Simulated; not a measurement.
# Zr4S9: the cost of one run

Program: an electronic-structure code. Level of theory: DFT PBE+D3(BJ), scalar-relativistic, plane waves, PAW. These are calculated values, not measurements.

5 further runs of the same task are left out: 1 that didn't finish, 4 set aside as unsound or not needed.

## (1) The starting structure

Symmetry: P-3m1, No. 164, trigonal system. Conventional cell: a = 3.649 Å, b = 3.649 Å, c = 32.000 Å, α = 90.00°, β = 90.00°, γ = 120.00°. Zr (site symmetry -3m) has 6 S at 2.56 Å as nearest neighbours. Around S (site symmetry 3m) lie 3 Zr at 2.56 Å.

Structure file:

```xyz
3
Lattice="3.6492 0.0000 0.0000 -1.8246 3.1603 0.0000 0.0000 0.0000 32.0000" Properties=species:S:1:pos:R:3 pbc="T T T"
Zr    0.0000    0.0000   16.0000
S     0.0000    2.1069   17.4587
S     1.8246    1.0534   14.5413
```

This sheet was relaxed beforehand with the same method; its gap on the mesh is 1.13 eV.

## (3) The grid

Atoms count from 1 in the order of the input.

S is moved over the surface cell; relaxed at each place: the height of the adsorbate's atoms; substrate rigid; the origin of the map has the adsorbate above S5.

The axes are (1) position of S13 along the first surface vector, from above S5: 6 values from 0.000 to 0.833, periodic; (2) position of S13 along the second surface vector, from above S5: 6 values from 0.000 to 0.833, periodic.

Relaxed at each point: the height of the adsorbate's atoms; substrate rigid. Points are written as (first, second).

The two vectors of the plane (Å): (3.649, 0.000, 0.000); (-1.825, 3.160, 0.000).

(The set-up runs are not shown.)

## (4) Grid point (0/6, 0/6) of the map's two axes

File input.yaml:

```yaml
crystal:
  lattice:
    - [7.2984880659, -1.0e-10, 0.0]
    - [-3.6492440329, 6.3206760743, 0.0]
    - [0.0, 0.0, 18.4173087235]
  atoms:
    - { symbol: Zr, position: [0.0, 0.0, 0.296387189] }
    - { symbol: Zr, position: [0.0, 0.5, 0.296387189] }
    - { symbol: Zr, position: [0.5, 0.0, 0.296387189] }
    - { symbol: Zr, position: [0.5, 0.5, 0.296387189] }
    - { symbol: S, position: [0.1666666667, 0.3333333333, 0.3755873796] }
    - { symbol: S, position: [0.1666666667, 0.8333333333, 0.3755873796] }
    - { symbol: S, position: [0.6666666667, 0.3333333333, 0.3755873796] }
    - { symbol: S, position: [0.6666666667, 0.8333333333, 0.3755873796] }
    - { symbol: S, position: [0.3333333333, 0.1666666667, 0.2171869984] }
    - { symbol: S, position: [0.3333333333, 0.6666666667, 0.2171869984] }
    - { symbol: S, position: [0.8333333333, 0.1666666667, 0.2171869984] }
    - { symbol: S, position: [0.8333333333, 0.6666666667, 0.2171869984] }
    - { symbol: S, position: [0.1666666667, 0.3333333333, 0.4896105538], spin: 2.0 }
basis:
  ecutwfc: 420
kpoints:
  mp_grid: { grid: [6, 6, 1] }
hamiltonian:
  xc: pbe
  pseudopotentials: { kind: paw, paw: { folder: soft_1 } }
  dispersion: d3bj
scf:
  occupations: { method: gaussian, width: 0.05 }
output:
  forces: true
  eigenvalues: true
  populations: true
magnetization:
  spin_polarized: true
relax:
  adjacent_minimum: "off"
  f_tol: 0.025
  max_steps: 16
  constraints:
    - { sites: [0, 1, 2, 3, 4, 5, 6, 7, 8, 9, 10, 11] }
    - { sites: [12], fix: xy }
efield:
  axis: 3
  dipole_correction: true
  ramp_width: 0.04
```

The run is started by

```bash
> dft run input.yaml --threads 4 --pin off --max-ram 12288MiB --backend cpu --events-out ev --progress --plain --runs-dir out
```

What time and memory should one allow on 4 threads of Intel Xeon 6975P-C (Granite Rapids), shared host?

About 67 s, with a peak of 1.9 GiB.
